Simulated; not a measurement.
# ZrTi3O8: the cell at several levels of theory, part 2 of 3

The system is ZrTi3O8, tetragonal host, a generated structure that needn't be the ground state.

Plane waves.

## (3) Relaxation with r2SCAN

Start: the result of step 2.

The input, input.yaml:

```yaml
crystal:
  lattice:
    - [3.7992387794, 0.0, 0.0]
    - [0.0, 6.2227606729, 0.0]
    - [0.0, 0.0, 6.4264694728]
  atoms:
    - { symbol: Ti, position: [0.5, 0.0, 0.5789367341] }
    - { symbol: Ti, position: [0.0, 0.7526353839, -0.0718871389] }
    - { symbol: O, position: [0.5, 0.7724441522, 0.4060253167] }
    - { symbol: O, position: [0.0, 0.0, 0.0818164812] }
    - { symbol: O, position: [0.0, 0.0, 0.6769217819] }
    - { symbol: O, position: [0.5, 0.751441336, 0.8341521829] }
    - { symbol: Zr, position: [0.5, 0.5, 0.5643559723] }
    - { symbol: Ti, position: [0.0, 0.2473646161, -0.0718871389] }
    - { symbol: O, position: [0.5, 0.2275558478, 0.4060253167] }
    - { symbol: O, position: [0.0, 0.5, 0.0820787382] }
    - { symbol: O, position: [0.0, 0.5, 0.679309571] }
    - { symbol: O, position: [0.5, 0.248558664, 0.8341521829] }
kpoints:
  mp_grid: { grid: [6, 4, 4] }
hamiltonian:
  xc: r2scan
scf:
  occupations: { method: fermi_dirac, width: 0.02 }
relax:
  f_tol: 0.005
  cell: {}
```

The program printed:

```text
Engine: dft, x86_64-unknown-linux-gnu
Pseudopotentials: kind: paw
Pseudopotential: Ti, paw, valence charge 12, recommended cutoff 500 eV (meta_gga), Ti.paw
Pseudopotential: O, paw, valence charge 6, recommended cutoff 500 eV (meta_gga), O.paw
Pseudopotential: Zr, paw, valence charge 12, recommended cutoff 500 eV (meta_gga), Zr.paw
Functional definition: r2SCAN
  parameter k0 = 0.174
  parameter k1 = 0.065
  parameter a1 = 4.9479
  exchange = r2scan_x(k0 = k0, k1 = k1, a1 = a1)
  correlation = r2scan_c
Crystal: 12 atoms, lattice volume = 151.933 Å³
Basis set: ecut = 500 eV, 3869 PW (Γ), exchange–correlation on 120×192×192 points (64 copies of the dense FFT grid, shifted against one another)
Bands: 60, of which v1, the nominal top of the filled ones, is band 48 counted from 1 (47 counted from 0)
Symmetry: 4 space group operations
Space group: Pmm2 (ITA 25), of the structure as read, at distance tolerance 5.3e-5 Å
k-points: 36 of 96 (time reversal used)
Non-local potential: Ti, projectors of the file, l = 0: 3, l = 1: 2, l = 2: 3, l = 3: 1
Non-local potential: O, projectors of the file, l = 0: 2, l = 1: 2, l = 2: 1
Non-local potential: Zr, projectors of the file, l = 0: 3, l = 1: 2, l = 2: 2, l = 3: 2
PAW form: soft (Blöchl's): semilocal exchange-correlation on the pseudo side does not see the compensation charge
PAW frozen core: Ti, regenerated for the run's functional (the file was generated under x = pbe(κ = 0.804, μ = 0.2195149727645171), c = pbe(β = 0.06672455060314922))
PAW frozen core: O, regenerated for the run's functional (the file was generated under x = pbe(κ = 0.804, μ = 0.2195149727645171), c = pbe(β = 0.06672455060314922))
PAW frozen core: Zr, regenerated for the run's functional (the file was generated under x = pbe(κ = 0.804, μ = 0.2195149727645171), c = pbe(β = 0.06672455060314922))
PAW one-centre angular grid: Ti, 590 points (default); XC on 160 Gauss nodes
PAW one-centre angular grid: O, 302 points (default); XC on 160 Gauss nodes
PAW one-centre angular grid: Zr, 590 points (default); XC on 160 Gauss nodes
Initial density: superposition of atomic densities (neutral atoms: chi_scale 0, normalization atom), corrected by the library's trained network
Initial wavefunctions: pseudopotential atomic-orbital guess
Functional: x = r2scan, c = r2scan; τ floored in thin density (d = 2e-4 eV/Å³)
SCF iter   1: F=—  HF=-16275.718339 eV  |F-HF|=—  |Δ(HF+E_count)|=         —  Δρ=2.39e-2  dr2=1.12e0  dr2_τ=7.65e-1  ethr=1.77e-3  ⟨swp⟩=5.1  Hψ=8212  notcnv=0
preconditioner: auto → Resta (q_TF=auto, 2.527 Å⁻¹)  ε∞=4.9  [insulator: Δε(μ)=3.955 eV  Ē_g=12.693 eV  σ=0.020 eV  W_gap=1.00  n_scr=38 (ndim 8)  ℏωp=25.2 eV  f_vac=0.122  D(μ)=0.00/eV (n_scr^D=0)  ε∞_Penn≈4.9]
SCF iter   2: F=—  HF=-16275.811769 eV  |F-HF|=—  |Δ(HF+E_count)|=   9.34e-2  Δρ=1.46e-2  dr2=2.29e-1  dr2_τ=7.21e-2  ethr=1.17e-3  ⟨swp⟩=2.9  Hψ=4068  notcnv=0  defer=137
SCF iter   3: F=—  HF=-16275.781644 eV  |F-HF|=—  |Δ(HF+E_count)|=   3.01e-2  Δρ=4.17e-3  dr2=1.83e-2  dr2_τ=1.65e-3  ethr=2.39e-4  ⟨swp⟩=2.1  Hψ=3288  notcnv=0  defer=29
automatic band count: iteration 3 solves 57 bands in place of 60: the levels show a gap, and the empty bands left out lie too high to hold charge; the band table lists the bands solved (type scf.n_extra_bands for more)
SCF iter   4: F=—  HF=-16275.781484 eV  |F-HF|=—  |Δ(HF+E_count)|=   1.60e-4  Δρ=1.72e-3  dr2=3.52e-3  dr2_τ=6.29e-4  ethr=1.91e-5  ⟨swp⟩=2.0  Hψ=3558  notcnv=0  defer=29
SCF iter   5: F=—  HF=-16275.781585 eV  |F-HF|=—  |Δ(HF+E_count)|=   1.00e-4  Δρ=5.58e-4  dr2=4.09e-4  dr2_τ=6.30e-5  ethr=3.67e-6  ⟨swp⟩=2.0  Hψ=3326  notcnv=0  defer=29
SCF iter   6: F=—  HF=-16275.780626 eV  |F-HF|=—  |Δ(HF+E_count)|=   9.59e-4  Δρ=1.95e-4  dr2=6.17e-5  dr2_τ=7.52e-6  ethr=4.26e-7  ⟨swp⟩=2.0  Hψ=3207  notcnv=0  defer=29
SCF iter   7: F=—  HF=-16275.781262 eV  |F-HF|=—  |Δ(HF+E_count)|=   6.37e-4  Δρ=9.25e-5  dr2=1.49e-5  dr2_τ=1.42e-6  ethr=6.43e-8  ⟨swp⟩=2.0  Hψ=2981  notcnv=0  defer=29
SCF iter   8: F=—  HF=-16275.781264 eV  |F-HF|=—  |Δ(HF+E_count)|=   1.56e-6  Δρ=2.56e-5  dr2=1.03e-6  dr2_τ=9.40e-8  ethr=1.55e-8  ⟨swp⟩=2.0  Hψ=3075  notcnv=0  defer=29
SCF iter   9: F=—  HF=-16275.781264 eV  |F-HF|=—  |Δ(HF+E_count)|=   6.14e-7  Δρ=1.45e-5  dr2=2.94e-7  dr2_τ=4.39e-8  ethr=1.07e-9  ⟨swp⟩=2.0  Hψ=3172  notcnv=0  defer=29
SCF iter  10: F=-16275.781264 eV  HF=-16275.781264 eV  |F-HF|=4.64e-9  |Δ(HF+E_count)|=   1.18e-9  Δρ=3.55e-6  dr2=1.78e-8  dr2_τ=2.87e-9  ethr=1.04e-10  ⟨swp⟩=5.0  Hψ=6973  notcnv=0
SCF 1 converged in 10 iterations: F = -16275.781264 eV  dr2 = 1.78e-8
relax step   1: F+E_penalty+E_count = -16275.78126422 eV  Δ(F+E_penalty+E_count) = +0.000e0 eV  max|allowed force component| = 2.599e-1 eV/Å  Δτ_max = 0.0000 Å  P = -3.992 GPa  Ω = 151.933 Å³  (10 SCF iters, dr2 threshold 1.00e-7 eV, accepted)
[... from here on, the SCF cycles and remarks between the steps are left out ...]
relax step   2: F+E_penalty+E_count = -16275.89117680 eV  Δ(F+E_penalty+E_count) = -1.099e-1 eV  max|allowed force component| = 2.093e-1 eV/Å  Δτ_max = 0.1064 Å  P = -0.219 GPa  Ω = 142.581 Å³  energy of the carried Pulay correction = +6.144e-3 eV  (8 SCF iters, dr2 threshold 1.20e-6 eV, accepted)
relax step   3: F+E_penalty+E_count = -16275.93887124 eV  Δ(F+E_penalty+E_count) = -4.769e-2 eV  max|allowed force component| = 4.334e-1 eV/Å  Δτ_max = 0.1050 Å  P = +2.167 GPa  Ω = 135.488 Å³  energy of the carried Pulay correction = +1.107e-2 eV  (8 SCF iters, dr2 threshold 1.20e-6 eV, accepted)
relax step   4: F+E_penalty+E_count = -16275.96467776 eV  Δ(F+E_penalty+E_count) = -2.581e-2 eV  max|allowed force component| = 3.138e-1 eV/Å  Δτ_max = 0.0554 Å  P = +1.312 GPa  Ω = 134.002 Å³  energy of the carried Pulay correction = +1.214e-2 eV  (8 SCF iters, dr2 threshold 1.20e-6 eV, accepted)
relax step   5: F+E_penalty+E_count = -16275.98076349 eV  Δ(F+E_penalty+E_count) = -1.609e-2 eV  max|allowed force component| = 1.366e-1 eV/Å  Δτ_max = 0.0716 Å  P = -0.740 GPa  Ω = 133.436 Å³  energy of the carried Pulay correction = +1.254e-2 eV  (8 SCF iters, dr2 threshold 1.20e-6 eV, accepted)
relax step   6: F+E_penalty+E_count = -16275.98242583 eV  Δ(F+E_penalty+E_count) = -1.662e-3 eV  max|allowed force component| = 1.727e-1 eV/Å  Δτ_max = 0.1098 Å  P = +0.658 GPa  Ω = 128.984 Å³  energy of the carried Pulay correction = +1.581e-2 eV  (8 SCF iters, dr2 threshold 1.20e-6 eV, rejected (line search))
relax step   7: F+E_penalty+E_count = -16275.98945094 eV  Δ(F+E_penalty+E_count) = -8.687e-3 eV  max|allowed force component| = 8.959e-2 eV/Å  Δτ_max = 0.0343 Å  P = -0.319 GPa  Ω = 132.008 Å³  energy of the carried Pulay correction = +1.358e-2 eV  (13 SCF iters, accepted)
relax step   8: F+E_penalty+E_count = -16275.99185820 eV  Δ(F+E_penalty+E_count) = -2.407e-3 eV  max|allowed force component| = 6.049e-2 eV/Å  Δτ_max = 0.0167 Å  P = +0.107 GPa  Ω = 131.232 Å³  energy of the carried Pulay correction = +1.415e-2 eV  (7 SCF iters, dr2 threshold 1.20e-6 eV, accepted)
relax step   9: F+E_penalty+E_count = -16275.99209718 eV  Δ(F+E_penalty+E_count) = -2.390e-4 eV  max|allowed force component| = 7.347e-2 eV/Å  Δτ_max = 0.0101 Å  P = +0.051 GPa  Ω = 130.943 Å³  energy of the carried Pulay correction = +1.436e-2 eV  (7 SCF iters, dr2 threshold 2.29e-7 eV, accepted)
relax step  10: F+E_penalty+E_count = -16275.99231118 eV  Δ(F+E_penalty+E_count) = -2.140e-4 eV  max|allowed force component| = 1.378e-2 eV/Å  Δτ_max = 0.0056 Å  P = -0.046 GPa  Ω = 131.000 Å³  energy of the carried Pulay correction = +1.432e-2 eV  (5 SCF iters, dr2 threshold 3.37e-7 eV, accepted)
relax step  11: F+E_penalty+E_count = -16275.99232175 eV  Δ(F+E_penalty+E_count) = -1.058e-5 eV  max|allowed force component| = 3.432e-3 eV/Å  Δτ_max = 0.0013 Å  P = +0.004 GPa  Ω = 131.013 Å³  energy of the carried Pulay correction = +1.431e-2 eV  (5 SCF iters, dr2 threshold 2.79e-8 eV, accepted)
relax step  12: F+E_penalty+E_count = -16275.97709210 eV  Δ(F+E_penalty+E_count) = +1.523e-2 eV  max|allowed force component| = 4.095e-3 eV/Å  Δτ_max = 0.0000 Å  P = +0.025 GPa  Ω = 131.013 Å³  stress off target by 5.52e-2 GPa  SCF on the basis re-selected at this cell (its energy is not comparable with the rows above)  (8 SCF iters)
relax step  13: F+E_penalty+E_count = -16275.97713869 eV  Δ(F+E_penalty+E_count) = -4.659e-5 eV  max|allowed force component| = 3.273e-3 eV/Å  Δτ_max = 0.0016 Å  P = +0.006 GPa  Ω = 130.965 Å³  energy of the carried Pulay correction = +3.575e-5 eV  (7 SCF iters, dr2 threshold 7.63e-9 eV, accepted)
relax step  14: F+E_penalty+E_count = -16275.97710216 eV  Δ(F+E_penalty+E_count) = +3.653e-5 eV  max|allowed force component| = 3.267e-3 eV/Å  Δτ_max = 0.0000 Å  P = +0.006 GPa  Ω = 130.965 Å³  stress off target by 1.22e-2 GPa  SCF on the basis re-selected at this cell (its energy is not comparable with the rows above)  (4 SCF iters)
basis re-selected at this cell: Δ(F+E_penalty+E_count) = +3.653e-5 eV, ΔP = +0.000 GPa vs the last step (what re-selecting the basis moved, of the pressure what is left beyond the Pulay correction that the steps carried, after the strain that the cell walked since its last selection, with what the two solves' SCF thresholds leave and, on support functions, any second-order correction that the steps lacked; it is no measure of the basis error at this ecutwfc). This SCF's stress stands 1.22e-2 GPa from its target on what of the cell is left free (relax.cell.stress_tol is 5.00e-2 GPa) and its largest allowed force component is 3.27e-3 eV/Å (relax.f_tol is 5.00e-3 eV/Å): within both
SCF converged after 4 iterations
Free energy (F): -16275.977102 eV
Harris-Foulkes:  -16275.977102 eV  (|F-HF|=2.36e-11)
Internal energy: -16275.977102 eV  (E = F + TS)
E sigma→0 (E₀):  -16275.977102 eV
Fermi energy:    10.109494 eV
--- Per-component energies (eV) ---
  E_band       = -779.839688
  E_kinetic    = 2566.805370
  E_local      = -6070.346540  (includes V_loc(G=0)·N_el)
  E_nonlocal   = 460.542170
  E_hartree    = 2268.072880
  E_xc         = -1029.151108
  E_vxc        = -1465.891223  (∫ρ·V_xc dr)
  E_paw        = -7411.945805  (= ΣΔE_a)
  E_vpaw       = -901.995902  (= ΣTr[D̂ρ^β])
  E_aug_tail   = 0.008135  (compensation charges beyond the density's cutoff)
  E_vtau       = 94.892644  (kinetic-family band-sum trace: ∫τ·v_τ [+ j·A + Jᵃ·Aᵃ] dr)
  E_ewald      = -7058.781565
  E_core_change = -1.180640  (= ΣΔE_core)
  E_smearing   = -0.000000  (= −TS)
  E_closure    = -0.000000  (closes the sum)
  Σ components = -16275.977102   (vs F -16275.977102, Δ=0.00e0)
--- Forces (eV/Å), atoms counted from 1 ---
  atom   1  Ti     0.00000000     0.00000000     0.00098332
  atom   2  Ti    -0.00000000     0.00326734    -0.00172125
  atom   3  O      0.00000000    -0.00016495     0.00042636
  atom   4  O      0.00000000     0.00000000     0.00017514
  atom   5  O      0.00000000     0.00000000     0.00065648
  atom   6  O      0.00000000    -0.00022888    -0.00000666
  atom   7  Zr     0.00000000     0.00000000    -0.00260706
  atom   8  Ti     0.00000000    -0.00326734    -0.00172125
  atom   9  O      0.00000000     0.00016495     0.00042636
  atom  10  O      0.00000000     0.00000000     0.00307862
  atom  11  O      0.00000000     0.00000000     0.00038279
  atom  12  O      0.00000000     0.00022888    -0.00000666
  max |Σ_I F_I| component: 6.62e-5 eV/Å
--- Stress (GPa, compression-positive) ---
       -0.001129       0.000000       0.000000
        0.000000       0.012187       0.000000
        0.000000       0.000000       0.006264
  P = ⅓ Tr σ = 0.0058 GPa (0.058 kbar)
--- Band table (eV; the first three rows and the last of 36) ---
  k-point 0: bands = ["-50.0523", "-50.0316", "-49.4378", "-40.1303", "-25.4409", "-25.2978", "-25.2474", "-25.1762", "-25.1579", "-25.1027", "-24.7831", "-24.7014", "-24.5969", "-17.8404", "-17.6984", "-17.5066", "-10.1258", "-9.1794", "-9.1372", "-8.8365", "-8.6644", "-8.4768", "-8.1455", "-7.8463", "3.9274", "4.2187", "4.2842", "4.3039", "4.6500", "4.7182", "5.2890", "5.5367", "5.5559", "5.7703", "6.0601", "6.3760", "6.6229", "6.6359", "6.7171", "6.8562", "7.1794", "7.2123", "7.2550", "7.8688", "8.0694", "8.1126", "8.3063", "8.3453", "11.7133", "12.0825", "12.6938", "12.7075", "12.8937", "13.1102", "13.2321", "13.5497", "13.7488", "14.2053", "14.2779", "14.3639"]
[... 3 lines left out ...]
--- Relaxed structure (12 steps of the walk, 11 accepted, 2 SCFs on fresh bases) ---
  F+E_penalty+E_count = -16275.97710216 eV   max|allowed force component| = 3.267e-3 eV/Å   (the final SCF, on the basis selected at the relaxed cell)
  cell:  # Å, volume = 130.9647 Å³
    - [3.7033152165582974, 0.0, 0.0]
    - [0.0, 6.335851223184209, 0.0]
    - [0.0, 0.0, 5.581596826544647]
  atoms:
    - { symbol: Ti, position: [0.5, 1.1615446685447116e-20, 0.558331485913921] }
    - { symbol: Ti, position: [-4.303583877299658e-35, 0.7507870822205807, -0.04191161825755586] }
    - { symbol: O, position: [0.5, 0.7776309817902503, 0.35887423680677494] }
    - { symbol: O, position: [8.448753624146567e-36, 1.1615446685447116e-20, 0.11586437965960651] }
    - { symbol: O, position: [8.448753624146567e-36, 1.1615446685447116e-20, 0.6694394580197192] }
    - { symbol: O, position: [0.5, 0.748674066571349, 0.8398640828323976] }
    - { symbol: Zr, position: [0.5, 0.5, 0.521071508017498] }
    - { symbol: Ti, position: [-4.303583877299658e-35, 0.24921291777941915, -0.04191161825755586] }
    - { symbol: O, position: [0.5, 0.22236901820974975, 0.35887423680677494] }
    - { symbol: O, position: [8.448753624146567e-36, 0.5, 0.14409336320085425] }
    - { symbol: O, position: [8.448753624146567e-36, 0.5, 0.6775464025251683] }
    - { symbol: O, position: [0.5, 0.251325933428651, 0.8398640828323976] }
```

Run time: 28 s. Hardware: 1 × NVIDIA H100 80GB HBM3 with 2 threads of AMD EPYC 7R13 (Zen 3), shared host; peak host memory 1.4 GiB.

Step by step:

```csv
step,energy change (meV/atom),largest force (eV/Å),pressure (GPa),volume (Å³/atom)
1,0.0,0.2599,-3.99,12.661
2,-9.2,0.2093,-0.22,11.882
3,-13.1,0.4334,2.17,11.291
4,-15.3,0.3138,1.31,11.167
5,-16.6,0.1366,-0.74,11.120
6*,-16.8,0.1727,0.66,10.749
7,-17.3,0.0896,-0.32,11.001
8,-17.5,0.0605,0.11,10.936
9,-17.6,0.0735,0.05,10.912
10,-17.6,0.0138,-0.05,10.917
11,-17.6,0.0034,0.00,10.918
12,-16.3,0.0041,0.03,10.918
13,-16.3,0.0033,0.01,10.914
14,-16.3,0.0033,0.01,10.914
```

A star marks a trial step that the optimiser took back.

Step 12 solves the same cell on a plane-wave basis chosen anew, so the energy can jump there without a move.

The table lists every geometry solved, with passes on a fresh basis, whose energies don't compare exactly with the rows above.

Edges and angles are those of the input's own cell, so that the axes keep their names.

|  | before | after | change |
| --- | --- | --- | --- |
| a (Å) | 3.799 | 3.703 | -2.52 % |
| b (Å) | 6.223 | 6.336 | +1.82 % |
| c (Å) | 6.426 | 5.582 | -13.15 % |
| α (°) | 90.000 | 90.000 | +0.00 % |
| β (°) | 90.000 | 90.000 | +0.00 % |
| γ (°) | 90.000 | 90.000 | +0.00 % |
| volume (Å³/atom) | 12.661 | 10.914 | -13.80 % |
| shortest distance (Å) | 1.800 | 1.796 | -0.24 % |
| space group | Pmm2 | Pmm2 | same |

(Part 2 of 3 ends here.)
